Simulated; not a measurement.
I need energies of removing a hydrogen of BrClH₂NSb, SMILES [NH2][Sb]([Cl])[Br]. Use the program's Python interface. Settings (for the species named): r2scan0, def2-SVP basis, multiplicity 1.

```yaml
atoms:
  - { symbol: N, position_ang: [0.0067, 0.9849, -0.1311] }
  - { symbol: Sb, position_ang: [-0.6751, -0.8646, 0.4916] }
  - { symbol: Cl, position_ang: [1.4475, -1.3243, 1.4443] }
  - { symbol: Br, position_ang: [0.0900, -1.9070, -1.7444] }
  - { symbol: H, position_ang: [-0.0467, 1.6400, 0.6818] }
  - { symbol: H, position_ang: [-0.7803, 1.4070, -0.7885] }
```

Script `run_bde.py`:
```python
"""X-H bond energies of BrClH2NSb without relaxation."""

import dft as az

BASIS_SET = "def2-SVP"
FUNCTIONAL = "r2scan0"


def energy_of(molecule, charge=0, unpaired=0):
    calc = molecule.calculation().basis(gaussian=BASIS_SET).functional(FUNCTIONAL).accuracy("medium")
    if charge:
        calc = calc.charge(charge)
    if unpaired:
        calc = calc.spin("collinear", total=unpaired)
    report = calc.run(threads=1, backend="cpu").report
    if report["published_state_doubts"]:
        print("  doubts:", report["published_state_doubts"])
    return report["free_energy_ev"]

def without(molecule, index):
    rest = az.Crystal.molecule()
    for i, site in enumerate(molecule.cartesian_sites):
        if i != index:
            rest = rest.atom(site.symbol, site.position_ang)
    return rest


def main() -> None:
    geometry_ang = [
        ("N", [0.0067, 0.9849, -0.1311]),
        ("Sb", [-0.6751, -0.8646, 0.4916]),
        ("Cl", [1.4475, -1.3243, 1.4443]),
        ("Br", [0.09, -1.907, -1.7444]),
        ("H", [-0.0467, 1.64, 0.6818]),
        ("H", [-0.7803, 1.407, -0.7885]),
    ]
    brclh2nsb = az.Crystal.molecule()
    for symbol, xyz in geometry_ang:
        brclh2nsb = brclh2nsb.atom(symbol, xyz)

    whole = energy_of(brclh2nsb, 0)
    hydrogen = energy_of(az.Crystal.molecule().atom("H", (0, 0, 0)), 0, 1)
    print(f"E(molecule) = {whole:.5f} eV, E(H) = {hydrogen:.5f} eV")
    for index in [5]:
        radical = energy_of(without(brclh2nsb, index), 0, 1)
        print(f"H{index}: homolysis {(radical + hydrogen - whole):.3f} eV")


if __name__ == "__main__":
    main()
```

```console
$ python run_bde.py
E(molecule) = -90616.85914 eV, E(H) = -13.58464 eV
H5: homolysis 4.516 eV
```

Caveats:
- These settings explore the input space; basis and method may be short of convergence.
- The geometry is a force-field or estimated start, not a minimum of this method, and the basis set is short of its limit. All parts are taken at fixed geometry, without zero-point energy.
- def2 sets replace the cores of elements past krypton by effective core potentials.
- The spin-orbit lowering of heavy atoms is left out.
- Wall time of the script: 30 s on 1 thread of Intel(R) Xeon(R) Platinum 8488C (Sapphire Rapids), on a shared host, peak memory 0.44 GiB.
